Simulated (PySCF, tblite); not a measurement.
# CH5BrNSi4 radical: geometry, infrared bands and EPR parameters

Aim: predict the infrared bands and EPR parameters of CH5BrNSi4 radical (`N#C[Si@@H]1[SiH2][SiH][Si@@H]1Br`).

The runs use tblite 0.8.0 and PySCF 2.14.0, with density-fitted response routines of our own; the level of theory stands in each step. All values are computed, except where a source is named. Atoms are numbered from 0 throughout.

### Step 1. Starting geometry

12 atoms, charge 0, multiplicity 2; geometry from: force field or distance geometry start.

Bonds of the start (Å): N0–C1 1.15, C1–Si2 1.80, Si2–Si3 2.25, Si3–Si4 2.25, Si4–Si5 2.25, Si5–Br6 2.24, Si5–Si2 2.25, Si2–H7 1.46, Si3–H8 1.47, Si3–H9 1.45, Si4–H10 1.47, Si5–H11 1.46.

### Step 2. Geometry optimisation with GFN2-xTB

What the job is given:

```
{"job": {"kind": "relax", "xc": "GFN2-xTB", "basis": "xTB"}, "charge": 0, "multiplicity": 2}
N     -2.311700    -2.646700     0.716400
C     -1.416900    -1.925300     0.695700
Si    -0.003000    -0.805400     0.679200
Si    -0.625600     1.358500     0.674300
Si     1.248400     1.670000    -0.530700
Si     0.798100    -0.362600    -1.371100
Br    -0.843300    -0.258300    -2.893500
H      1.086800    -1.114700     1.601500
H     -0.568600     1.965000     2.012700
H     -1.811200     1.637300    -0.117500
H      2.479400     1.633600     0.263400
H      1.968800    -1.152200    -1.756400
```

On the command line:

```
$ OMP_NUM_THREADS=1 python probes_run.py task.json out
```

The driver reads the jobs from task.json and runs them one after another.

Standard output:

```text
step      E/eV     max force
  0    -502.32932    2.368
  1    -502.51507    2.634
  2    -502.51486    5.299
  3    -502.71295    1.094
  4    -502.79565    1.146
  5    -502.88776    1.527
  6    -502.94413    0.799
  7    -502.98472    0.516
  8    -503.04541    0.835
  9    -503.08886    0.677
 10    -503.11166    0.392
 11    -503.12771    0.332
 12    -503.14180    0.461
 13    -503.15026    0.350
 14    -503.15765    0.263
 15    -503.16380    0.230
 16    -503.16925    0.343
 17    -503.17393    0.293
 18    -503.17756    0.141
 19    -503.18000    0.138
 20    -503.18211    0.179
 21    -503.18481    0.209
 22    -503.18822    0.190
 23    -503.19222    0.208
 24    -503.19695    0.273
 25    -503.20265    0.365
 26    -503.20864    0.379
 27    -503.21392    0.249
 28    -503.21795    0.254
 29    -503.22188    0.285
 30    -503.22764    0.296
 31    -503.23511    0.329
 32    -503.24136    0.223
 33    -503.24474    0.217
 34    -503.24677    0.156
 35    -503.24866    0.157
 36    -503.25138    0.217
 37    -503.25487    0.260
 38    -503.25806    0.432
 39    -503.25815    0.290
 40    -503.26229    0.146
 41    -503.26389    0.098
 42    -503.26653    0.215
 43    -503.26775    0.196
 44    -503.26950    0.114
 45    -503.27101    0.117
 46    -503.27329    0.177
 47    -503.27658    0.291
 48    -503.28160    0.315
 49    -503.28745    0.226
 50    -503.29169    0.163
 51    -503.29456    0.136
 52    -503.29595    0.190
 53    -503.29820    0.139
 54    -503.30099    0.128
 55    -503.30958    0.210
 56    -503.31564    0.225
 57    -503.32093    0.338
 58    -503.32347    0.211
 59    -503.32480    0.110
 60    -503.32611    0.119
 61    -503.32828    0.096
 62    -503.33007    0.103
 63    -503.33184    0.132
 64    -503.33437    0.152
 65    -503.33823    0.158
 66    -503.34228    0.105
 67    -503.34486    0.127
 68    -503.34626    0.128
 69    -503.34759    0.118
 70    -503.34915    0.149
 71    -503.35216    0.135
 72    -503.35462    0.217
 73    -503.35743    0.126
 74    -503.35843    0.438
 75    -503.36034    0.158
 76    -503.36093    0.113
 77    -503.36139    0.056
 78    -503.36180    0.062
 79    -503.36236    0.139
 80    -503.36293    0.090
 81    -503.36384    0.056
 82    -503.36434    0.074
 83    -503.36461    0.092
 84    -503.36485    0.078
 85    -503.36509    0.055
 86    -503.36550    0.049
 87    -503.36610    0.054
 88    -503.36668    0.046
 89    -503.36697    0.043
 90    -503.36707    0.036
 91    -503.36715    0.026
 92    -503.36723    0.024
 93    -503.36732    0.030
 94    -503.36744    0.052
 95    -503.36757    0.043
 96    -503.36768    0.036
 97    -503.36776    0.026
 98    -503.36779    0.013
 99    -503.36781    0.010
100    -503.36782    0.007
```

Along the way: (not every step is listed)

```
step  energy from step 0 (eV)  largest force (eV/Å)
   0                   0.0000                2.3678
   1                  -0.1857                2.6344
   2                  -0.1855                5.2989
   3                  -0.3836                1.0942
   4                  -0.4663                1.1459
   5                  -0.5584                1.5271
   6                  -0.6148                0.7987
   7                  -0.6554                0.5156
   8                  -0.7161                0.8348
  16                  -0.8399                0.3434
  24                  -0.8676                0.2731
  32                  -0.9120                0.2230
  40                  -0.9330                0.1460
  48                  -0.9523                0.3151
  56                  -0.9863                0.2246
  64                  -1.0050                0.1525
  72                  -1.0253                0.2172
  80                  -1.0336                0.0897
  88                  -1.0374                0.0457
  95                  -1.0383                0.0432
  96                  -1.0384                0.0359
  97                  -1.0384                0.0257
  98                  -1.0385                0.0127
  99                  -1.0385                0.0104
 100                  -1.0385                0.0069
```

Close pairs (by a distance rule), those that changed most:

```
   bond  before (Å)  after (Å)  change (Å)
Si2–Si5       2.245      2.370      +0.125
Si2–Si3       2.252      2.357      +0.105
Si4–Si5       2.245      2.341      +0.096
Si3–Si4       2.250      2.345      +0.096
 C1–Si2       1.804      1.858      +0.054
Si5–Br6       2.241      2.285      +0.044
 Si3–H9       1.453      1.467      +0.014
Si4–H10       1.465      1.473      +0.008
```

The end geometry stands in the next job.

### Step 3. Infrared spectrum with GFN2-xTB

What the job is given:

```
{"job": {"kind": "ir", "xc": "GFN2-xTB", "basis": "xTB"}, "charge": 0, "multiplicity": 2}
N     -2.798228    -2.199372     0.096467
C     -1.775187    -1.748307     0.354752
Si    -0.143672    -0.940522     0.725834
Si    -0.396143     1.361887     1.160993
Si     0.685715     1.770629    -0.879283
Si     1.168686    -0.497909    -1.197875
Br     0.287448    -1.223924    -3.176960
H      0.412370    -1.844683     1.739486
H      0.246090     1.790143     2.414621
H     -1.756567     1.902598     1.248230
H      1.624851     2.848118    -1.235245
H      2.445834    -1.219344    -1.277049
```

Standard output:

```text
mode    cm-1     km/mol
  1      35.2      0.18
  2      41.8      1.77
  3      78.8      7.69
  4      93.8      6.12
  5     126.2      4.75
  6     197.4     16.24
  7     225.9      1.72
  8     277.7      0.73
  9     286.0      2.48
 10     302.7      6.75
 11     334.7     28.12
 12     356.6     22.81
 13     360.1     15.67
 14     377.2      1.03
 15     404.1      6.04
 16     409.1      3.79
 17     447.4     13.93
 18     471.8     20.55
 19     531.9    329.36
 20     575.0    359.87
 21     622.4     43.25
 22     657.5     30.36
 23     696.3    314.77
 24     831.5    343.33
 25    2130.4    413.88
 26    2141.3    294.84
 27    2157.7    262.37
 28    2191.8    267.08
 29    2204.7    318.42
 30    2317.4    129.81
```

Hardware: 1 thread of Arm Neoverse V2, shared host.

The strongest bands and the atoms that carry them (share of the mass-weighted mode):

```
cm⁻¹  km/mol                       atoms
 532   329.4           H7 50 %, H10 27 %
 575   359.9  H9 42 %, H8 27 %, H11 11 %
 696   314.8                    H11 91 %
 832   343.3            H9 48 %, H8 47 %
2130   413.9                    H10 96 %
2141   294.8                     H8 93 %
2192   267.1            H7 77 %, H9 16 %
2205   318.4            H9 78 %, H7 17 %
```

### Step 4. EPR parameters: B3LYP/def2-TZVP-core+pcH-1

Same as in step 3 but for these lines:

```diff
@@ -1,2 +1,2 @@
-{"job": {"kind": "ir", "xc": "GFN2-xTB", "basis": "xTB"}, "charge": 0, "multiplicity": 2}
+{"job": {"kind": "epr", "basis": "pcH-1"}, "charge": 0, "multiplicity": 2}
 N     -2.798228    -2.199372     0.096467
```

With the program's defaults for keys left out, this is: UKS B3LYP, def2-TZVP-core on Br, pcH-1 on C H N Si, non-relativistic, mean-field spin-orbit, GIAO.

Standard output:

```text
UKS, coarse grid
  cycle   1  E = -3827.99618279  |g| = 1.58e+00
  cycle   2  E = -3827.84491821  |g| = 8.00e-01
  cycle   3  E = -3827.65378516  |g| = 9.97e-01
  cycle   4  E = -3828.07576239  |g| = 1.39e-01
  cycle   5  E = -3828.08040006  |g| = 4.91e-02
  cycle   6  E = -3828.08163262  |g| = 1.68e-02
  cycle   7  E = -3828.08176388  |g| = 3.54e-03
  cycle   8  E = -3828.08176950  |g| = 9.07e-04
UKS, final grid
  cycle   1  E = -3828.08177377  |g| = 1.31e-03
  cycle   2  E = -3828.08177084  |g| = 2.95e-03
  cycle   3  E = -3828.08177450  |g| = 4.25e-04
  cycle   4  E = -3828.08177460  |g| = 4.84e-05
  cycle   5  E = -3828.08177460  |g| = 2.84e-05
E = -3828.08177460 Eh   <S^2> = 0.7535 (exact 0.7500)
g shifts (ppm)      1          2          3
  rmc          -122       -122       -122
  gc             48         -2         35
  oz_so       -8055      -1860       3839
  total       -8126      -1983       3754
hyperfine (MHz)  atom isotope    a_iso     a_fc   dipolar eigenvalues
    0   14N       0.06       0.07     -0.30     -0.08      0.38
    1   13C      10.35      10.35     -0.57     -0.56      1.13
    2  29Si      -8.26      -8.28     -2.10      0.84      1.26
    3  29Si       5.52       5.50     -4.69      0.93      3.76
    4  29Si    -285.17    -285.87   -165.39     81.81     83.59
    5  29Si      19.72      19.50     -8.38      1.98      6.40
    6  79Br      36.38      32.49    -21.80    -19.53     41.34
    7    1H      -6.09      -6.09     -0.79     -0.73      1.51
    8    1H      59.00      59.00     -2.19     -0.35      2.54
    9    1H      26.84      26.84     -2.23     -1.14      3.37
   10    1H     -10.50     -10.54     -9.68      2.27      7.41
   11    1H      31.42      31.45     -1.95     -0.64      2.59
```

Run time: 3.9 min. Hardware: 1 thread of Arm Neoverse V2, shared host; peak memory 1.6 GiB.

Principal g values 1.99419, 2.00034, 2.00607; g(iso) = 2.00020, against 2.00232 for a free electron.

Hyperfine couplings, nucleus by nucleus at this fixed geometry (no averaging over rotations):

```
nuclei  isotope  a(iso) (MHz)  a(iso) (G, at g = 2.0023)  largest dipolar term (MHz)
   Si4     29Si        -285.2                     -101.8                      -165.4
    H8       1H          59.0                       21.1                         2.5
   Br6     79Br          36.4                       13.0                        41.3
   H11       1H          31.4                       11.2                         2.6
    H9       1H          26.8                        9.6                         3.4
   Si5     29Si          19.7                        7.0                        -8.4
   H10       1H         -10.5                       -3.7                        -9.7
    C1      13C          10.4                        3.7                         1.1
   Si2     29Si          -8.3                       -2.9                        -2.1
    H7       1H          -6.1                       -2.2                         1.5
   Si3     29Si           5.5                        2.0                        -4.7
    N0      14N           0.1                        0.0                         0.4
```

Mulliken spin populations:

```
atom  value (e)
  N0       0.00
  C1       0.00
 Si2       0.00
 Si3       0.00
 Si4       0.92
 Si5       0.02
 Br6       0.02
  H7       0.00
  H8       0.03
  H9       0.01
 H10      -0.02
 H11       0.02
```

In first order the couplings over 0.8 MHz of 1H, 79Br give 128 distinct lines over 86.7 G.

The fields below are evaluated on a grid from the run's orbitals.

ELF in a plane through or near 3 of the atoms.

Ten even steps from ' ' (0.00) to '@' (1.00):
```
                                                        
                      ..::::::..                        
                  ..--++######**--..                    
                ..==##%%####%%%%**--                    
                ::**%%****++::####--                    
                ::++%%##::----##==..                    
                  ..++######**==..                      
            ..        ..::::::..--++++--::--==--        
      ..--====----..        ..==####++==##@@@@%%==      
      ++##%%####**++::        ==##::....%%@@@@@@**      
    ::##@@%%**####**==..      ==##**::--**%%%%**::      
    ..++%%%%####**++::    ..::--##%%##++--....          
      ..==++++==--::    ..==**++======--..              
          ......        ==@@@@@@%%==....                
                      ..%%@@@@@@@@++..                  
                      ..##@@@@@@@@==                    
                        ..==++++::                      
                                                        
                                                        
                                                        
```
The map spans 12.1 Å across and 11.5 Å up, centred on the molecule. Atoms in the plane (x, y in Å): N0 (-3.3, -0.3), Br6 (-0.3, 3.2), H9 (0.4, -2.6).

On the surface of density 0.002 e/bohr³ the electrostatic potential runs from -1.76 V near N0 to 2.09 V near Si2.

The spin density lies nearest to Si4 67 %; H10 10 %.

### Step 5. Outcome

| quantity | value |
| --- | --- |
| strongest single infrared mode (GFN2-xTB) | 2130 cm⁻¹, 414 km/mol |
| zero-point energy (GFN2-xTB) | 31.3 kcal/mol |
| g(iso) (B3LYP) | 2.00020 |
| ⟨S²⟩ | 0.754 (exact 0.75) |
| largest a(iso) | 29Si on Si4, -285.2 MHz |
| potential on the surface of density 0.002 e/bohr³, 1st and 99th percentile | -1.76 V and 2.09 V |

**Reading.** The optimisation took 100 steps and gained 1.038 eV; among the close pairs (by a distance rule), Si2–Si5 changed most, from 2.245 to 2.370 Å. No mode is imaginary among the 30: a minimum at this level. The strongest single mode, at 2130 cm⁻¹, moves mainly H10. GFN2-xTB is a fitted tight-binding method: band positions and strengths are rough. Its intensities can rank the bands wrongly. Most of the unpaired spin sits on Si4 (0.92 e). The isotropic g lies 2.1 ppt below the free-electron value. The hyperfine terms hold no scalar relativity, which the heavier nuclei need. These values are for one conformer; the search (at its own cheap level) found 2 more, at 0.45, 0.45 kcal/mol, and measured spectra average over such forms.
